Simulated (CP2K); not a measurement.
**C2H5BN (SMILES B[N]C=C): PM3**

Aim: the vertical doublet–quartet gap of C2H5BN at PM3, from 2 runs. 

The calculation is run with CP2K 2026.2.

6 further runs of the same task are left out: 3 that didn't finish, 3 set aside as unsound or not needed.

**1. Starting point**

C2H5BN: 9 atoms, total charge 0, spin state doublet. As SMILES, `B[N]C=C`. The coordinates come from a PBE0-D4/def2-TZVP relaxation.

Bond lengths: B1–N2 1.342 Å, N2–C3 1.284 Å, C3–C4 1.392 Å, B1–H5 1.202 Å, B1–H6 1.202 Å, C3–H7 1.093 Å, C4–H8 1.082 Å, C4–H9 1.083 Å. Angles: B1–N2–C3 179.9°, N2–C3–C4 123.6°, N2–B1–H5 119.4°, N2–B1–H6 119.4°, N2–C3–H7 118.2°, C4–C3–H7 118.1°, C3–C4–H8 120.6°, C3–C4–H9 120.2°, H5–B1–H6 121.3°, H8–C4–H9 119.2°.

**2. A single-point energy at PM3**

Input file mol.inp:

```
&GLOBAL
  PROJECT mol
  RUN_TYPE ENERGY
  PRINT_LEVEL MEDIUM
&END

&FORCE_EVAL
  METHOD QUICKSTEP
  &DFT
    MULTIPLICITY 2
    UKS T
    &QS
      METHOD PM3
      EPS_DEFAULT 1.0E-10
      &SE
        &COULOMB
          CUTOFF [angstrom] 50
          RC_RANGE [angstrom] 0
        &END
        &EXCHANGE
          CUTOFF [angstrom] 50
          RC_RANGE [angstrom] 0
        &END
      &END
    &END
    &POISSON
      PERIODIC NONE
      POISSON_SOLVER ANALYTIC
    &END
    &SCF
      SCF_GUESS ATOMIC
      EPS_SCF 1.0E-07
      MAX_SCF 80
      ADDED_MOS 4
      &DIAGONALIZATION
        ALGORITHM STANDARD
      &END
      &MIXING
        METHOD DIRECT_P_MIXING
        ALPHA 0.4
      &END
    &END
    &PRINT
      &MOMENTS
        PERIODIC F
        REFERENCE COM
        MAX_MOMENT 1
      &END
      &MO ON
        ENERGIES T
        OCCUPATION_NUMBERS T
        NDIGITS 6
        &EACH
          QS_SCF 0
        &END
        ADD_LAST NUMERIC
      &END
      &HIRSHFELD OFF
      &END
    &END
  &END
  &SUBSYS
    &CELL
      ABC 15.2 16.6 14
      PERIODIC NONE
    &END
    &COORD
      B     -0.864600     1.674800    -0.110400
      N     -0.486400     0.387700    -0.106200
      C     -0.126200    -0.844400    -0.102100
      C      1.161000    -1.270600     0.212300
      H     -1.300900     2.164000     0.896800
      H     -0.758900     2.316900    -1.120700
      H     -0.871400    -1.601800    -0.359600
      H      1.410600    -2.323300     0.200400
      H      1.925400    -0.549500     0.472300
    &END
    &TOPOLOGY
      &CENTER_COORDINATES
      &END
    &END
  &END
&END
```

Started as:

```sh
$ OMP_NUM_THREADS=1 cp2k.psmp -i mol.inp > mol.out 2>&1
```

Output:

```text
CP2K| version string:                                       CP2K version 2026.2
[...]
 GLOBAL| Method name                                                        CP2K
[...]
 GLOBAL| Run type                                                         ENERGY
[...]
                             - Atoms:                                          9
[...]
                             - Spherical basis functions:                     21
[...]
 Number of electrons:                                                         11
[...]
     1 P_Mix/Diag. 0.40E+00    0.0     0.38318630       -13.7275386354 -1.37E+01
[...]
    28 DIIS/Diag.  0.87E-07    0.0     0.00000008       -19.5718264538 -1.67E-13
  *** SCF run converged in    28 steps ***
  Core-core repulsion energy [eV]:                           1142.23463677025507
  Core Hamiltonian energy [eV]:                              -803.31950787195012
  Two-electron integral energy [eV]:                        -1742.98322261191606
  Electronic energy [eV]:                                   -1674.81111917790804
  Total energy [eV]:                                         -532.57648240765309
  Atomic reference energy [eV]:                               534.45246364291006
  Heat of formation [kcal/mol]:                                43.26115843496313
[...]
 SE_DIPOLE| Moment [Debye]         -0.47578617       1.44378879      -0.01911420
 SE_DIPOLE| Derivative [a.u.]       0.00000000       0.00000000       0.00000000
 ENERGY| Total FORCE_EVAL ( QS ) energy [hartree]            -19.571826453777888
[...]
```

Wall time 1.6 s (1 thread of Intel Xeon at 2.70GHz, shared host); peak memory 0.19 GiB.

**3. The quartet, same level**

Input file qs.inp:

```
&GLOBAL
   PROJECT_NAME qs
   RUN_TYPE ENERGY
   PRINT_LEVEL MEDIUM
&END GLOBAL

&FORCE_EVAL
   METHOD Quickstep
   &DFT
      CHARGE 0
      MULTIPLICITY 4
      UKS T
      &QS
         METHOD PM3
         EPS_DEFAULT 1.0E-10
         &SE
            &COULOMB
               CUTOFF [angstrom] 50
               RC_RANGE [angstrom] 0
            &END COULOMB
            &EXCHANGE
               CUTOFF [angstrom] 50
               RC_RANGE [angstrom] 0
            &END EXCHANGE
         &END SE
      &END QS
      &POISSON
         PERIODIC NONE
         POISSON_SOLVER ANALYTIC
      &END POISSON
      &SCF
         SCF_GUESS ATOMIC
         EPS_SCF 1.0E-07
         MAX_SCF 40
         &OT ON
            MINIMIZER CG
            PRECONDITIONER FULL_SINGLE_INVERSE
         &END OT
         &OUTER_SCF
            EPS_SCF 1.0E-07
            MAX_SCF 10
         &END OUTER_SCF
      &END SCF
      &PRINT
         &MOMENTS
            PERIODIC F
            REFERENCE COM
            MAX_MOMENT 1
         &END MOMENTS
         &MO_CUBES
            NLUMO 3
            NHOMO -1
            WRITE_CUBE F
         &END MO_CUBES
         &HIRSHFELD OFF
         &END HIRSHFELD
      &END PRINT
   &END DFT
   &SUBSYS
      &CELL
         ABC [angstrom] 15.2 16.6 14
         PERIODIC NONE
      &END CELL
      &COORD
         B     -0.864600     1.674800    -0.110400
         N     -0.486400     0.387700    -0.106200
         C     -0.126200    -0.844400    -0.102100
         C      1.161000    -1.270600     0.212300
         H     -1.300900     2.164000     0.896800
         H     -0.758900     2.316900    -1.120700
         H     -0.871400    -1.601800    -0.359600
         H      1.410600    -2.323300     0.200400
         H      1.925400    -0.549500     0.472300
      &END COORD
      &TOPOLOGY
         &CENTER_COORDINATES
         &END CENTER_COORDINATES
      &END TOPOLOGY
   &END SUBSYS
&END FORCE_EVAL
```

Started as:

```sh
$ OMP_NUM_THREADS=1 cp2k.psmp -i qs.inp -o qs.out
```

Output:

```text
CP2K| version string:                                       CP2K version 2026.2
[...]
 GLOBAL| Method name                                                        CP2K
[...]
 GLOBAL| Run type                                                         ENERGY
[...]
                             - Atoms:                                          9
[...]
                             - Spherical basis functions:                     21
[...]
 Number of electrons:                                                         12
[...]
     1 OT CG       0.80E-01    0.0     0.15366745       -15.6113523409 -1.56E+01
[...]
    31 OT CG       0.51E+00    0.0     0.00000010       -19.4609985519 -3.85E-12
  *** SCF run converged in    31 steps ***
  Core-core repulsion energy [eV]:                           1142.23463677025507
  Core Hamiltonian energy [eV]:                              -800.34815604011465
  Two-electron integral energy [eV]:                        -1742.89436511779013
  Electronic energy [eV]:                                   -1671.79533859900971
  Total energy [eV]:                                         -529.56070182875465
  Atomic reference energy [eV]:                               534.45246364291006
  Heat of formation [kcal/mol]:                               112.80671623524273
[...]
 SE_DIPOLE| Moment [Debye]          0.70759078      -0.98166042       0.11460700
 SE_DIPOLE| Derivative [a.u.]       0.00000000       0.00000000       0.00000000
 *** WARNING in qs_scf_post_se.F:140 :: Printing of MO cube files not ***
 *** implemented for Semi-Empirical method.                           ***
 ENERGY| Total FORCE_EVAL ( QS ) energy [hartree]            -19.460998551941071
[...]
```

It took 3.3 s on 1 thread of Intel Xeon at 2.70GHz, shared host; peak memory 0.18 GiB.

**4. Outcome**

At PM3:

```
                                        quantity           value
                           doublet: total energy    -19.57183 Eh
                          doublet: dipole moment          1.52 D
     doublet: HOMO energy (highest over α and β)        -9.23 eV
      doublet: LUMO energy (lowest over α and β)        -0.37 eV
                      doublet: heat of formation   43.3 kcal/mol
                           quartet: total energy    -19.46100 Eh
                          quartet: dipole moment          1.22 D
                      quartet: heat of formation  112.8 kcal/mol
vertical energy of the quartet above the doublet        3.016 eV
```

At this shape the quartet lies 3.02 eV (70 kcal/mol) above the doublet.
